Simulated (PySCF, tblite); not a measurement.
**C₃H₉ClGeSi: geometry, infrared bands and NMR shifts**

What infrared bands and NMR shifts should C₃H₉ClGeSi (`C=C[SiH2][CH2][GeH2][Cl]`) show?

Programs: tblite 0.8.0 and PySCF 2.14.0, with density-fitted response routines of our own. Each step states its level of theory. These are calculated values for one molecule in the gas phase, unless marked as measured. Atoms count from 0, in the outputs and in this text.

### 1 The molecule as given

15 atoms, charge 0, multiplicity 1; geometry from: force field or distance geometry start.

Bonds of the start (Å): C0–C1 1.32, C1–Si2 1.86, Si2–C3 1.87, C3–Ge4 1.94, Ge4–Cl5 2.16, C0–H6 1.09, C0–H7 1.08, C1–H8 1.09, Si2–H9 1.47, Si2–H10 1.48, C3–H11 1.10, C3–H12 1.12, Ge4–H13 1.55, Ge4–H14 1.55.

### 2 Geometry optimisation with GFN2-xTB

What the job is given:

```
{"job": {"kind": "relax", "xc": "GFN2-xTB", "basis": "xTB"}, "charge": 0, "multiplicity": 1}
C     -1.903100     1.317800    -0.603700
C     -1.263400     1.068100     0.520700
Si    -0.675300    -0.649100     0.939300
C      0.499200    -1.247400    -0.384100
Ge     2.061500    -0.098900    -0.444800
Cl     3.131800    -0.186100     1.423600
H     -2.237100     2.335000    -0.826700
H     -2.119300     0.536700    -1.313600
H     -1.048300     1.863300     1.231900
H     -0.012700    -0.638400     2.246000
H     -1.848200    -1.547400     0.994400
H     -0.012500    -1.254800    -1.359500
H      0.815100    -2.286800    -0.120500
H      1.618200     1.360100    -0.730300
H      2.989700    -0.564200    -1.594700
```

Launch:

```sh
OMP_NUM_THREADS=1 python probes_run.py task.json out
```

This one command runs all jobs of the session in turn.

The log of the run:

```text
step      E/eV     max force
  0    -522.59279    1.130
  1    -522.64828    0.573
  2    -522.67277    0.530
  3    -522.69361    0.550
  4    -522.71193    0.412
  5    -522.71841    0.257
  6    -522.72326    0.239
  7    -522.72634    0.194
  8    -522.72940    0.200
  9    -522.73193    0.178
 10    -522.73390    0.134
 11    -522.73535    0.137
 12    -522.73677    0.115
 13    -522.73813    0.131
 14    -522.73910    0.098
 15    -522.73960    0.053
 16    -522.73990    0.047
 17    -522.74031    0.065
 18    -522.74088    0.086
 19    -522.74150    0.078
 20    -522.74196    0.044
 21    -522.74229    0.051
 22    -522.74263    0.057
 23    -522.74305    0.058
 24    -522.74347    0.047
 25    -522.74377    0.035
 26    -522.74394    0.031
 27    -522.74409    0.040
 28    -522.74426    0.043
 29    -522.74443    0.041
 30    -522.74456    0.027
 31    -522.74466    0.028
 32    -522.74477    0.031
 33    -522.74491    0.042
 34    -522.74504    0.041
 35    -522.74513    0.024
 36    -522.74520    0.022
 37    -522.74527    0.024
 38    -522.74538    0.033
 39    -522.74550    0.033
 40    -522.74559    0.022
 41    -522.74566    0.019
 42    -522.74573    0.021
 43    -522.74582    0.031
 44    -522.74592    0.031
 45    -522.74600    0.023
 46    -522.74606    0.015
 47    -522.74610    0.021
 48    -522.74614    0.023
 49    -522.74617    0.016
 50    -522.74620    0.014
 51    -522.74622    0.009
```

Along the way: (not every step is listed)

| step | energy from step 0 (eV) | largest force (eV/Å) |
| --- | --- | --- |
| 0 | 0.0000 | 1.1305 |
| 1 | -0.0555 | 0.5730 |
| 2 | -0.0800 | 0.5304 |
| 3 | -0.1008 | 0.5504 |
| 4 | -0.1191 | 0.4115 |
| 5 | -0.1256 | 0.2571 |
| 6 | -0.1305 | 0.2387 |
| 7 | -0.1336 | 0.1936 |
| 8 | -0.1366 | 0.2005 |
| 11 | -0.1426 | 0.1371 |
| 14 | -0.1463 | 0.0977 |
| 17 | -0.1475 | 0.0647 |
| 20 | -0.1492 | 0.0442 |
| 23 | -0.1503 | 0.0581 |
| 26 | -0.1511 | 0.0314 |
| 29 | -0.1516 | 0.0408 |
| 32 | -0.1520 | 0.0315 |
| 35 | -0.1523 | 0.0245 |
| 38 | -0.1526 | 0.0331 |
| 41 | -0.1529 | 0.0192 |
| 44 | -0.1531 | 0.0313 |
| 46 | -0.1533 | 0.0152 |
| 47 | -0.1533 | 0.0211 |
| 48 | -0.1533 | 0.0232 |
| 49 | -0.1534 | 0.0157 |
| 50 | -0.1534 | 0.0145 |
| 51 | -0.1534 | 0.0094 |

Distances of close pairs at the start and the end, largest changes first:

| bond | before (Å) | after (Å) | change (Å) |
| --- | --- | --- | --- |
| Ge4–Cl5 | 2.155 | 2.102 | -0.053 |
| Si2–C3 | 1.868 | 1.908 | +0.040 |
| Ge4–H13 | 1.551 | 1.514 | -0.037 |
| C3–Ge4 | 1.940 | 1.972 | +0.033 |
| C3–H12 | 1.118 | 1.090 | -0.028 |
| Ge4–H14 | 1.549 | 1.521 | -0.028 |
| C1–Si2 | 1.863 | 1.887 | +0.024 |
| C0–H6 | 1.094 | 1.080 | -0.014 |

The end geometry stands in the next job.

### 3 Infrared spectrum with GFN2-xTB

What the job is given:

```
{"job": {"kind": "ir", "xc": "GFN2-xTB", "basis": "xTB"}, "charge": 0, "multiplicity": 1}
C     -1.929833     1.372353    -0.594184
C     -1.308325     1.060148     0.532768
Si    -0.746231    -0.683605     0.984900
C      0.515771    -1.266273    -0.321861
Ge     2.096119    -0.098861    -0.496136
Cl     3.223366    -0.145039     1.277293
H     -2.236244     2.379943    -0.832742
H     -2.167305     0.626055    -1.336138
H     -1.105572     1.854322     1.241731
H     -0.138578    -0.673741     2.319532
H     -1.878953    -1.621998     0.948326
H      0.030877    -1.321734    -1.294948
H      0.855951    -2.272036    -0.076483
H      1.755070     1.351328    -0.765695
H      3.029473    -0.552873    -1.608276
```

The log of the run:

```text
mode    cm-1     km/mol
  1     -55.1      0.15
  2      19.2      0.36
  3      57.0      0.48
  4      85.6      0.23
  5     161.7      3.62
  6     177.7      0.04
  7     292.8      1.13
  8     372.3     40.59
  9     406.7     43.44
 10     445.0     18.66
 11     482.8      4.07
 12     547.4     67.35
 13     579.8      7.56
 14     616.5      0.29
 15     632.5    143.95
 16     680.9     74.12
 17     698.0    298.48
 18     731.1    257.95
 19     777.0    324.29
 20     778.3    204.25
 21     834.4    181.83
 22     920.8     14.83
 23     995.1      5.96
 24    1010.2      6.60
 25    1025.4     19.67
 26    1097.5     68.85
 27    1275.8      0.46
 28    1419.0      1.78
 29    1425.7      0.76
 30    1665.9     16.22
 31    1826.8    305.96
 32    1903.0    429.60
 33    2193.4    396.63
 34    2233.8    251.02
 35    2970.2     31.70
 36    2983.3     15.45
 37    3027.2     30.83
 38    3071.8     34.95
 39    3093.4     45.30
```

Which atoms move in the most intense modes:

| cm⁻¹ | km/mol | atoms |
| --- | --- | --- |
| 698 | 298.5 | H13 22 %, H14 21 %, H10 19 %, C3 13 % |
| 731 | 257.9 | C3 28 %, H9 17 %, H10 14 % |
| 777 | 324.3 | H10 39 %, H9 34 %, Si2 12 % |
| 778 | 204.2 | Si2 28 %, C3 22 %, H9 13 %, H10 10 % |
| 1827 | 306.0 | H14 82 %, H13 17 % |
| 1903 | 429.6 | H13 82 %, H14 17 % |
| 2193 | 396.6 | H10 96 % |
| 2234 | 251.0 | H9 96 % |

### 4 Nuclear shieldings: PBE0/pcSseg-1

Same as in step 3 but for these lines:

```diff
@@ -1,2 +1,2 @@
-{"job": {"kind": "ir", "xc": "GFN2-xTB", "basis": "xTB"}, "charge": 0, "multiplicity": 1}
+{"job": {"kind": "nmr", "xc": "PBE0", "basis": "pcSseg-1"}, "charge": 0, "multiplicity": 1}
 C     -1.929833     1.372353    -0.594184
```

Method: GIAO PBE0/pcSseg-1 NMR shielding, non-relativistic, gas phase.

The log of the run:

```text
coarse grid: 57936 points
cycle   1  E = -2945.4069446069  dE = -3.265e-01  |g| = 9.636e-01  |ddm| = 3.545e+00
cycle   2  E = -2945.3663924899  dE =  4.055e-02  |g| = 1.034e+00  |ddm| = 1.178e+00
cycle   3  E = -2945.4994734403  dE = -1.331e-01  |g| = 8.485e-02  |ddm| = 7.368e-01
cycle   4  E = -2945.5005298373  dE = -1.056e-03  |g| = 3.630e-02  |ddm| = 9.857e-02
cycle   5  E = -2945.5008731822  dE = -3.433e-04  |g| = 7.910e-03  |ddm| = 3.475e-02
cycle   6  E = -2945.5008878025  dE = -1.462e-05  |g| = 2.832e-03  |ddm| = 8.762e-03
cycle   7  E = -2945.5008897946  dE = -1.992e-06  |g| = 7.440e-04  |ddm| = 2.824e-03
final grid: 118688 points
cycle   8  E = -2945.5009162156  dE =  3.849e-08  |g| = 9.798e-04  |ddm| = 2.263e-03
cycle   9  E = -2945.5009158984  dE =  3.173e-07  |g| = 1.476e-03  |ddm| = 2.094e-03
cycle  10  E = -2945.5009164666  dE = -5.682e-07  |g| = 1.479e-04  |ddm| = 1.257e-03
cycle  11  E = -2945.5009164724  dE = -5.843e-09  |g| = 2.584e-05  |ddm| = 1.402e-04
cycle  12  E = -2945.5009164725  dE = -1.437e-10  |g| = 3.750e-06  |ddm| = 2.339e-05
converged SCF energy = -2945.5009164725

GIAO shielding tensors (ppm)
atom      isotropic    diamagn.    paramagn.     s11        s22        s33       span
  0 C       41.546     254.671    -213.125    -88.542     45.972    167.206    255.748
  1 C       46.511     261.609    -215.099    -75.674     33.129    182.077    257.751
  2 Si     403.418     880.792    -477.374    381.017    402.905    426.332     45.315
  3 C      184.433     257.007     -72.574    172.417    187.021    193.860     21.443
  4 Ge    1358.128    2755.764   -1397.636   1211.081   1351.296   1512.007    300.926
  5 Cl    1043.433    1148.766    -105.334    999.585   1030.982   1099.731    100.146
  6 H       25.027      29.244      -4.217     21.603     24.678     28.799      7.195
  7 H       25.604      32.464      -6.859     21.040     25.023     30.750      9.710
  8 H       25.011      31.562      -6.551     22.243     25.166     27.623      5.380
  9 H       27.126      29.572      -2.446     23.500     26.351     31.527      8.028
 10 H       27.029      29.160      -2.131     23.360     24.792     32.936      9.576
 11 H       31.598      33.164      -1.567     26.272     28.460     40.060     13.788
 12 H       31.203      30.447       0.756     25.966     28.848     38.795     12.829
 13 H       26.437      29.558      -3.121     20.005     22.165     37.140     17.135
 14 H       26.272      27.843      -1.570     18.694     21.686     38.437     19.742
```

It took 53 s on 1 thread of Arm Neoverse N1, shared host; peak memory 0.77 GiB.

The references, computed at this level on geometries of the same kind, shield at (ppm): 1H TMS 31.72, 13C TMS 186.9, 29Si TMS 349.2, 73Ge GeMe4 1331, 35Cl HCl 950. Their shielding less the atom's gives the shift. The references are single molecules in the gas phase. Atoms listed in one row are averaged.

| atoms | environment | σ (ppm) | δ (ppm) |
| --- | --- | --- | --- |
| C0 | terminal =CH2 carbon | 41.5 | 145.4 |
| C1 | alkene CH | 46.5 | 140.4 |
| C3 | sp3 CH2 bonded to Ge and Si | 184.4 | 2.5 |
| H8 | hydrogen on an alkene CH | 25.01 | 6.71 |
| H6 | hydrogen on a terminal =CH2 carbon | 25.03 | 6.69 |
| H7 | hydrogen on a terminal =CH2 carbon | 25.60 | 6.11 |
| H13, H14 | hydrogen on a germanium bonded to C, Cl | 26.35 | 5.36 |
| H9, H10 | hydrogen on a silicon bonded to 2 C | 27.08 | 4.64 |
| H11, H12 | hydrogen on an sp3 CH2 bonded to Ge and Si | 31.40 | 0.32 |
| Si2 | silicon bonded to 2 C, 2 H | 403.4 | -54.3 |
| Ge4 | germanium bonded to C, Cl, 2 H | 1358 | -27 |
| Cl5 | chlorine bonded to Ge | 1043 | -94 |

The run also stored atomic charges by several schemes (e):

| atoms | Mulliken | IAO | Hirshfeld | ESP fit |
| --- | --- | --- | --- | --- |
| C0 | -0.15 | -0.27 | -0.08 | -0.33 |
| C1 | -0.49 | -0.43 | -0.14 | -0.28 |
| Si2 | 0.71 | 0.76 | 0.33 | 0.45 |
| C3 | -0.80 | -0.79 | -0.24 | -0.43 |
| Ge4 | 0.46 | 0.70 | 0.35 | 0.34 |
| Cl5 | -0.34 | -0.32 | -0.16 | -0.22 |

Mayer bond orders: C0–C1 1.99, C1–Si2 0.88, Si2–C3 0.87, C3–Ge4 0.98, Ge4–Cl5 0.94.

### 5 What came out

| quantity | value |
| --- | --- |
| strongest single infrared mode (GFN2-xTB) | 1903 cm⁻¹, 430 km/mol |
| zero-point energy (GFN2-xTB) | 62.2 kcal/mol |
| 13C shifts against TMS (PBE0/pcSseg-1) | 145.4, 140.4, 2.5 ppm |
| 1H shifts against TMS (PBE0/pcSseg-1, means over atoms taken as alike) | 6.71, 6.69, 6.11, 5.36, 4.64, 0.32 ppm |
| 29Si shifts against TMS (PBE0/pcSseg-1) | -54.3 ppm |
| 73Ge shifts against GeMe4 (PBE0/pcSseg-1) | -27 ppm |
| 35Cl shifts against HCl (PBE0/pcSseg-1) | -94 ppm |

The optimisation took 51 steps and gained 0.153 eV; among the close pairs (by a distance rule), Ge4–Cl5 changed most, from 2.155 to 2.102 Å. The lowest mode is imaginary (55i cm⁻¹), so the xTB geometry is not a minimum. The strongest single mode, at 1903 cm⁻¹, moves mainly H13. GFN2-xTB is a fitted tight-binding method: band positions and strengths are rough. Its intensities can rank the bands wrongly. The most deshielded carbon is C0 (terminal =CH2 carbon), at 145.4 ppm: the olefinic region. The most deshielded hydrogen is H8 (hydrogen on an alkene CH), at 6.71 ppm: olefinic region. At PBE0/pcSseg-1: The largest span, 301 ppm, is at Ge4, where the paramagnetic term is -1398 ppm. Spin-orbit coupling is left out, which matters for shieldings and couplings at and beside the heavy atoms.
